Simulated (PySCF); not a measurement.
# C₆H₅BrClF (triplet): open-shell or spin-flip excitations

What do calculations give for the open-shell or spin-flip excitations of C₆H₅BrClF (triplet) (`F/C=C/C=C(Cl)/C=C\Br`)?

Computed with PySCF 2.14.0 and routines of our own; the level stands in each step. Atoms count from 0.

## Step 1: The starting structure

14 atoms, charge 0, multiplicity 3; geometry from: GFN2-xTB.

## Step 2: Open-shell or spin-flip excitations: unrestricted TDDFT M06-2X/def2-SVP

What the job is given:

```
{"job": {"kind": "uabs", "xc": "M06-2X", "basis": "def2-SVP", "nstates": 10, "tda": false}, "charge": 0, "multiplicity": 3}
F      4.197152     0.412503     0.423472
C      3.063436    -0.293972     0.357492
C      1.855223     0.348029     0.173202
C      0.654340    -0.313435     0.096046
C     -0.633334     0.313912    -0.095979
Cl    -0.647597     2.024185    -0.236980
C     -1.790489    -0.432228    -0.161839
C     -3.117967    -0.070424    -0.337504
Br    -3.792562     1.657325    -0.552037
H      3.214950    -1.355685     0.460800
H      1.882792     1.425252     0.088686
H      0.643139    -1.389765     0.181987
H     -1.645448    -1.500890    -0.058507
H     -3.884312    -0.825278    -0.361003
```

Method: unrestricted TDDFT M06-2X/def2-SVP, vertical, gas phase, core orbitals frozen in the response.

Started as:

```
> OMP_NUM_THREADS=1 python excited_run.py task.json out
```

One launch serves the whole session: the jobs run in the order shown.

Log:

```text
coarse grid: 62392 points
cycle   1  E = -3364.8133812535  dE =  5.826e-01  |g| = 3.837e-01  |ddm| = 3.090e+00
cycle   2  E = -3364.8215869147  dE = -8.206e-03  |g| = 4.157e-01  |ddm| = 8.950e-01
cycle   3  E = -3364.8901137473  dE = -6.853e-02  |g| = 4.008e-02  |ddm| = 4.848e-01
cycle   4  E = -3364.8914181516  dE = -1.304e-03  |g| = 2.273e-02  |ddm| = 7.669e-02
cycle   5  E = -3364.8918602895  dE = -4.421e-04  |g| = 1.030e-02  |ddm| = 4.140e-02
cycle   6  E = -3364.8920147978  dE = -1.545e-04  |g| = 5.523e-03  |ddm| = 2.396e-02
cycle   7  E = -3364.8920582122  dE = -4.341e-05  |g| = 2.928e-03  |ddm| = 1.381e-02
cycle   8  E = -3364.8920686168  dE = -1.040e-05  |g| = 7.406e-04  |ddm| = 7.196e-03
cycle   9  E = -3364.8920695325  dE = -9.157e-07  |g| = 4.191e-04  |ddm| = 2.135e-03
final grid: 130536 points
cycle  10  E = -3364.8910422502  dE = -6.066e-06  |g| = 1.187e-03  |ddm| = 9.839e-03
cycle  11  E = -3364.8910427460  dE = -4.958e-07  |g| = 1.046e-03  |ddm| = 2.866e-03
cycle  12  E = -3364.8910432879  dE = -5.419e-07  |g| = 2.509e-04  |ddm| = 1.633e-03
cycle  13  E = -3364.8910433662  dE = -7.828e-08  |g| = 1.548e-04  |ddm| = 4.840e-04
cycle  14  E = -3364.8910434331  dE = -6.691e-08  |g| = 8.011e-05  |ddm| = 5.960e-04
cycle  15  E = -3364.8910434613  dE = -2.818e-08  |g| = 5.552e-05  |ddm| = 3.588e-04
cycle  16  E = -3364.8910434830  dE = -2.164e-08  |g| = 3.089e-05  |ddm| = 4.903e-04
cycle  17  E = -3364.8910434868  dE = -3.839e-09  |g| = 1.184e-05  |ddm| = 2.128e-04
cycle  18  E = -3364.8910434874  dE = -5.866e-10  |g| = 6.908e-06  |ddm| = 8.368e-05
converged SCF energy = -3364.8910434874

Static polarisability (au): isotropic 110.243, principal 43.079 88.873 198.776

<S^2> of the reference = 2.0305 (exact 2.0000)

Excitations
state   eV       nm        f      <S^2>   main configurations
  1   2.3613    525.1   0.00969   2.104   Hb->Lb 0.57, Ha->La 0.33
  2   3.1423    394.6   0.00002   2.051   H-1b->Lb 0.93
  3   3.3238    373.0   0.01867   2.096   H-2b->Lb 0.51, Ha->L+3a 0.19, Hb->Lb 0.09
  4   3.8083    325.6   0.00015   2.052   Ha->L+1a 0.84, H-1a->L+1a 0.13
  5   4.1023    302.2   0.73845   2.034   Ha->La 0.49, Hb->Lb 0.30
  6   4.4125    281.0   0.00012   2.114   Ha->L+2a 0.90
  7   4.7612    260.4   0.13152   2.052   H-3b->Lb 0.82, Ha->La 0.08
  8   4.7789    259.4   0.00006   2.091   H-4b->Lb 0.91
  9   4.9674    249.6   0.04666   2.075   Ha->L+3a 0.40, H-2b->Lb 0.37
 10   5.4775    226.4   0.00000   2.084   H-5b->Lb 0.63, H-6b->Lb 0.22
```

Run time: 1.9 min. Hardware: 1 thread of AMD EPYC 7B13, shared host; peak memory 0.85 GiB.

In short:

```
quantity  value
    ⟨S²⟩  2.030
```

Löwdin spin populations:

F0 0.07; C1 0.59; C2 -0.06; C3 0.39; C4 0.35; Cl5 0.05; C6 -0.05; C7 0.56; Br8 0.09; H9 0.00; H10 0.00; H11 0.00; H12 0.00; H13 0.00

## Step 3: Open-shell or spin-flip excitations: collinear spin-flip TDA CAM-B3LYP/def2-SVP

Settings changed since step 2:

```diff
@@ -1,2 +1,2 @@
-{"job": {"kind": "uabs", "xc": "M06-2X", "basis": "def2-SVP", "nstates": 10, "tda": false}, "charge": 0, "multiplicity": 3}
+{"job": {"kind": "uabs", "xc": "CAM-B3LYP", "basis": "def2-SVP", "nstates": 8, "spin_flip": true}, "charge": 0, "multiplicity": 3}
 F      4.197152     0.412503     0.423472
```

Level: collinear spin-flip TDA CAM-B3LYP/def2-SVP, vertical, gas phase, core orbitals frozen in the response.

Log:

```text
coarse grid: 62392 points
cycle   1  E = -3364.9028176476  dE =  4.499e-01  |g| = 4.023e-01  |ddm| = 3.115e+00
cycle   2  E = -3364.9045402812  dE = -1.723e-03  |g| = 4.582e-01  |ddm| = 9.441e-01
cycle   3  E = -3364.9820564216  dE = -7.752e-02  |g| = 5.171e-02  |ddm| = 5.096e-01
cycle   4  E = -3364.9838594978  dE = -1.803e-03  |g| = 2.709e-02  |ddm| = 8.630e-02
cycle   5  E = -3364.9846076179  dE = -7.481e-04  |g| = 1.202e-02  |ddm| = 4.803e-02
cycle   6  E = -3364.9848878579  dE = -2.802e-04  |g| = 6.083e-03  |ddm| = 3.103e-02
cycle   7  E = -3364.9849741366  dE = -8.628e-05  |g| = 3.910e-03  |ddm| = 2.159e-02
cycle   8  E = -3364.9849904087  dE = -1.627e-05  |g| = 1.124e-03  |ddm| = 8.968e-03
cycle   9  E = -3364.9849928590  dE = -2.450e-06  |g| = 5.703e-04  |ddm| = 2.989e-03
final grid: 130536 points
cycle  10  E = -3364.9849796310  dE = -8.710e-07  |g| = 4.695e-04  |ddm| = 1.997e-03
cycle  11  E = -3364.9849800260  dE = -3.950e-07  |g| = 5.062e-04  |ddm| = 1.359e-03
cycle  12  E = -3364.9849802343  dE = -2.082e-07  |g| = 2.071e-04  |ddm| = 7.320e-04
cycle  13  E = -3364.9849805069  dE = -2.726e-07  |g| = 1.478e-04  |ddm| = 1.435e-03
cycle  14  E = -3364.9849805883  dE = -8.148e-08  |g| = 3.777e-05  |ddm| = 1.098e-03
cycle  15  E = -3364.9849805924  dE = -4.037e-09  |g| = 2.543e-05  |ddm| = 1.320e-04
cycle  16  E = -3364.9849805960  dE = -3.656e-09  |g| = 1.293e-05  |ddm| = 1.888e-04
cycle  17  E = -3364.9849805968  dE = -7.349e-10  |g| = 7.688e-06  |ddm| = 6.931e-05
converged SCF energy = -3364.9849805968

<S^2> of the reference = 2.0478 (exact 2.0000)

Spin-flip excitations, energies against the reference
state   eV       nm        f      <S^2>   main configurations
  1  -0.9013        -   0.00000   0.137   Ha->Lb 0.96
  2   1.0010    651.8   0.00222   2.086   H-1a->Lb 0.51, Ha->L+1b 0.44
  3   2.7612    338.5   1.35947   0.235   Ha->L+1b 0.46, H-1a->Lb 0.44
  4   2.9822    319.3   0.11798   0.785   H-3a->Lb 0.47, H-1a->L+1b 0.19, Ha->L+4b 0.18
  5   3.3053    294.7   0.00001   1.072   H-2a->Lb 0.92
  6   3.9114    257.6   0.02712   0.999   H-4a->Lb 0.35, H-3a->Lb 0.24, Ha->L+4b 0.11
  7   4.3596    235.7   0.00196   1.076   Ha->L+2b 0.81, H-1a->L+2b 0.12
  8   4.6341    224.0   0.01830   0.973   H-4a->Lb 0.29, Ha->L+4b 0.29, H-3a->Lb 0.19
```

Run time: 34 s. Hardware: 1 thread of AMD EPYC 7B13, shared host; peak memory 0.8 GiB.

The ⟨S²⟩ below is that of the reference state, of multiplicity 3.

Key values:

```
               quantity      value
low spin less high spin  -1.902 eV
                   ⟨S²⟩      2.048
```

## Step 4: Summary of results

| quantity | value |
| --- | --- |
| lowest and brightest state of nearly pure spin, of 10 (step 2, unrestricted TDDFT M06-2X/def2-SVP) | 2.36 eV; 4.10 eV, f = 0.738 |
| low spin less high spin (step 3, collinear spin-flip TDA CAM-B3LYP/def2-SVP) | -1.902 eV |

What this shows: The values above hold for this geometry and these levels alone.
